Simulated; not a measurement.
Consider vertical energies of changing the electron count of C3H6Se, SMILES C1C[Se]C1 (Python API).

The script, `c3h6se_ip.py`:
```python
"""Vertical ionisation energy of C3H6Se."""

import dft as az


def energy(molecule, charge=0, unpaired=0):
    calc = molecule.calculation().basis(gaussian="def2-TZVP").functional("cam_b3lyp")
    if charge:
        calc = calc.charge(charge)
    if unpaired:
        calc = calc.spin("collinear", total=unpaired)
    report = calc.run().report
    if report["published_state_doubts"]:
        print("  doubts:", report["published_state_doubts"])
    return report["free_energy_ev"]

GEOMETRY = """
C    -0.44500    0.34540   -0.34100
C    -0.29480   -1.11630   -0.26520
Se    1.22620   -1.03830    0.89350
C     0.74620    0.78830    0.53880
H    -0.35650    0.75720   -1.40850
H    -1.46850    0.71750    0.08000
H    -0.00780   -1.55820   -1.24440
H    -1.10840   -1.60620    0.22050
H     0.34050    1.30610    1.51170
H     1.45110    1.35330    0.01760
"""

molecule = az.Crystal.molecule()
for line in GEOMETRY.strip().splitlines():
    symbol, *xyz = line.split()
    molecule = molecule.atom(symbol, [float(v) for v in xyz])

# delta-SCF style differences, no relaxation
parent = energy(molecule, 0, 0)
cation = energy(molecule, 1, 1)
print(f"E(N)   = {parent:.5f} eV")
print(f"E(N-1) = {cation:.5f} eV  (1 unpaired)")
print(f"vertical ionisation energy {cation - parent:.3f} eV")
```

What does it cost to change the electron count at this fixed geometry?

At this unrelaxed geometry removing an electron costs 8.29 eV.

The output:

```console
$ python c3h6se_ip.py
E(N)   = -68559.94778 eV
E(N-1) = -68551.66039 eV  (1 unpaired)
vertical ionisation energy 8.287 eV
```

Caveats:
- Total energies depend on the basis set; only differences at equal settings carry meaning.
- The geometry is a force-field or estimated start, not a minimum of this method, and the basis set is short of its limit. All parts are taken at fixed geometry, without zero-point energy. At an unrelaxed start these energies can be a whole eV from those at the minimum, and a small affinity can change sign.
- Hardware and time: 23 s on 1 thread of Arm Neoverse V2, with other jobs on the host, peak memory 0.65 GiB.
